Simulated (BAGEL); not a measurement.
# C2H5AlF (SMILES [CH2][Al]([CH3])[F]) at UHF/def2-SVP (density fitting with qzvpp-jkfit)

Aim: the vertical ionisation energy of C2H5AlF at UHF/def2-SVP (density fitting with qzvpp-jkfit), from 2 runs. 

The calculation is run with BAGEL 1.2.2.

2 further runs of the same task are left out: 2 set aside as unsound or not needed.

## 1. The system as given

C2H5AlF: 9 atoms, total charge 0, spin state doublet. SMILES: `[CH2][Al]([CH3])[F]`. The shape is that of a PBE0-D4/def2-TZVP optimisation. This is one conformer, not always the lowest.

Bond lengths: C1–Al2 1.918 Å, Al2–C3 1.939 Å, Al2–F4 1.657 Å, C1–H5 1.088 Å, C1–H6 1.089 Å, C3–H7 1.094 Å, C3–H8 1.094 Å, C3–H9 1.093 Å. Some angles: C1–Al2–C3 125.9°, C1–Al2–F4 116.2°, C3–Al2–F4 117.9°, Al2–C1–H5 124.0°, Al2–C1–H6 123.9°, Al2–C3–H7 111.0°, Al2–C3–H8 110.9°, Al2–C3–H9 112.4°, H5–C1–H6 112.2°, H7–C3–H8 106.5°.

## 2. A single-point energy at UHF/def2-SVP (density fitting with qzvpp-jkfit)

input.json reads:

```json
{ "bagel" : [

{
  "title" : "molecule",
  "basis" : "svp",
  "df_basis" : "qzvpp-jkfit",
  "angstrom" : true,
  "geometry" : [
    { "atom" : "C", "xyz" : [      -0.686400,       1.587500,      -0.820000 ] },
    { "atom" : "Al", "xyz" : [      -0.112800,      -0.228700,      -0.596500 ] },
    { "atom" : "C", "xyz" : [       0.607100,      -1.002300,       1.029300 ] },
    { "atom" : "F", "xyz" : [      -0.253200,      -1.209400,      -1.924700 ] },
    { "atom" : "H", "xyz" : [      -1.086800,       1.989200,      -1.748800 ] },
    { "atom" : "H", "xyz" : [      -0.649000,       2.336800,      -0.031000 ] },
    { "atom" : "H", "xyz" : [      -0.009300,      -1.839800,       1.370600 ] },
    { "atom" : "H", "xyz" : [       1.611200,      -1.403400,       0.860100 ] },
    { "atom" : "H", "xyz" : [       0.667900,      -0.276300,       1.843700 ] }
  ]
},

{ "title" : "uhf", "nopen" : 1 },

{ "title" : "print", "file" : "orbitals.molden", "orbitals" : true }

]}
```

On the command line:

```
$ BAGEL_NUM_THREADS=1 BAGEL input.json > input.out
```

Standard output:

```text
* using 1 threads per process

  ===============================================================
  ===============================================================

  *** Geometry ***

  { "atom" : "C", "xyz" : [     -1.297108,      2.999940,     -1.549575 ] },
  { "atom" : "Al", "xyz" : [     -0.213161,     -0.432180,     -1.127222 ] },
  { "atom" : "C", "xyz" : [      1.147253,     -1.894072,      1.945095 ] },
  { "atom" : "F", "xyz" : [     -0.478479,     -2.285435,     -3.637156 ] },
  { "atom" : "H", "xyz" : [     -2.053754,      3.759043,     -3.304753 ] },
  { "atom" : "H", "xyz" : [     -1.226432,      4.415912,     -0.058582 ] },
  { "atom" : "H", "xyz" : [     -0.017574,     -3.476718,      2.590059 ] },
  { "atom" : "H", "xyz" : [      3.044727,     -2.652042,      1.625353 ] },
  { "atom" : "H", "xyz" : [      1.262148,     -0.522131,      3.484088 ] },

  Number of auxiliary basis functions:      445

  Since a DF basis is specified, we compute 2- and 3-index integrals:
    o Being stored without compression. Storage requirement is 0.026 GB

  Number of basis functions:       85
  Number of electrons      :       39

    * METHOD: MOLECULE                             0.20

  *** Open-shell HF ***

  === Nuclear Repulsion ===
   144.7222073237

      * DIIS with orbital gradients will be used.

  === UHF iteration (svp) ===
      0       -419.62579291          0.03742093           0.10
      1       -419.78027712          0.02104112           0.10
      2       -419.81916473          0.01216218           0.10
      3       -419.83934299          0.00094364           0.10
      4       -419.83954342          0.00035016           0.10
      5       -419.83958507          0.00003985           0.10
      6       -419.83959500          0.00002168           0.10
      7       -419.83959810          0.00001173           0.10
      8       -419.83960064          0.00000636           0.10
      9       -419.83960119          0.00000127           0.10
     10       -419.83960119          0.00000045           0.10
     11       -419.83960119          0.00000016           0.10
     12       -419.83960119          0.00000006           0.10
     13       -419.83960119          0.00000002           0.10
     14       -419.83960119          0.00000001           0.10
    * SCF iteration converged.

    * S^2 (UHF) is 0.7579

    * Permanent dipole moment:
           (   -0.054853,    -0.502365,    -0.625886) a.u.

    * METHOD: UHF                                  1.61

    * METHOD: PRINT                                0.02

  ===============================================================
```

It took 1.9 s on 1 thread of Arm Neoverse V1, shared host; peak memory 0.11 GiB.

## 3. The singlet cation

calc.json reads:

```json
{ "bagel": [

{
  "title": "molecule",
  "basis": "svp",
  "df_basis": "qzvpp-jkfit",
  "angstrom": true,
  "geometry": [
    { "atom": "C", "xyz": [      -0.686400,       1.587500,      -0.820000 ] },
    { "atom": "Al", "xyz": [      -0.112800,      -0.228700,      -0.596500 ] },
    { "atom": "C", "xyz": [       0.607100,      -1.002300,       1.029300 ] },
    { "atom": "F", "xyz": [      -0.253200,      -1.209400,      -1.924700 ] },
    { "atom": "H", "xyz": [      -1.086800,       1.989200,      -1.748800 ] },
    { "atom": "H", "xyz": [      -0.649000,       2.336800,      -0.031000 ] },
    { "atom": "H", "xyz": [      -0.009300,      -1.839800,       1.370600 ] },
    { "atom": "H", "xyz": [       1.611200,      -1.403400,       0.860100 ] },
    { "atom": "H", "xyz": [       0.667900,      -0.276300,       1.843700 ] }
  ]
},

{ "title": "hf", "charge": 1 },

{ "title": "print", "file": "orbitals.molden", "orbitals": true }

]}
```

On the command line:

```
$ BAGEL_NUM_THREADS=1 BAGEL calc.json > calc.out
```

Standard output:

```text
* using 1 threads per process

  ===============================================================
  ===============================================================

  *** Geometry ***

  { "atom" : "C", "xyz" : [     -1.297108,      2.999940,     -1.549575 ] },
  { "atom" : "Al", "xyz" : [     -0.213161,     -0.432180,     -1.127222 ] },
  { "atom" : "C", "xyz" : [      1.147253,     -1.894072,      1.945095 ] },
  { "atom" : "F", "xyz" : [     -0.478479,     -2.285435,     -3.637156 ] },
  { "atom" : "H", "xyz" : [     -2.053754,      3.759043,     -3.304753 ] },
  { "atom" : "H", "xyz" : [     -1.226432,      4.415912,     -0.058582 ] },
  { "atom" : "H", "xyz" : [     -0.017574,     -3.476718,      2.590059 ] },
  { "atom" : "H", "xyz" : [      3.044727,     -2.652042,      1.625353 ] },
  { "atom" : "H", "xyz" : [      1.262148,     -0.522131,      3.484088 ] },

  Number of auxiliary basis functions:      445

  Since a DF basis is specified, we compute 2- and 3-index integrals:
    o Being stored without compression. Storage requirement is 0.026 GB

  Number of basis functions:       85
  Number of electrons      :       39

    * METHOD: MOLECULE                             0.19

  *** RHF ***

  === Nuclear Repulsion ===
   144.7222073237

      * DIIS with orbital gradients will be used.

  === RHF iteration (svp) ===
      0       -419.26904421          0.01986643           0.05
      1       -419.43457796          0.01185315           0.05
      2       -419.50496732          0.00172513           0.05
      3       -419.50684119          0.00058862           0.05
      4       -419.50704725          0.00009936           0.05
      5       -419.50705555          0.00002427           0.05
      6       -419.50705615          0.00000766           0.05
      7       -419.50705621          0.00000169           0.05
      8       -419.50705621          0.00000047           0.05
      9       -419.50705621          0.00000016           0.05
     10       -419.50705621          0.00000004           0.05
     11       -419.50705621          0.00000001           0.05
    * SCF iteration converged.

    * Permanent dipole moment:
           (    0.787402,    -3.283791,    -0.400316) a.u.

    * METHOD: HF                                   0.72

    * METHOD: PRINT                                0.02

  ===============================================================
```

It took 1.1 s on 1 thread of Arm Neoverse V1, shared host; peak memory 0.11 GiB.

## 4. What came out

At UHF/def2-SVP (density fitting with qzvpp-jkfit):

```
                                          quantity          value
                     doublet C2H5AlF: total energy  -419.83960 Eh
                    doublet C2H5AlF: dipole moment         2.04 D
                             doublet C2H5AlF: ⟨S²⟩          0.758
                      singlet cation: total energy  -419.50706 Eh
                       singlet cation: HOMO energy      -16.69 eV
                       singlet cation: LUMO energy       -7.71 eV
                     singlet cation: HOMO–LUMO gap        8.99 eV
vertical ionisation energy (to the singlet cation)       9.049 eV
```

**Reading.** The vertical ionisation energy comes to 9.05 eV (873 kJ/mol). Only the singlet of the ionised species was computed; a triplet could lie lower.
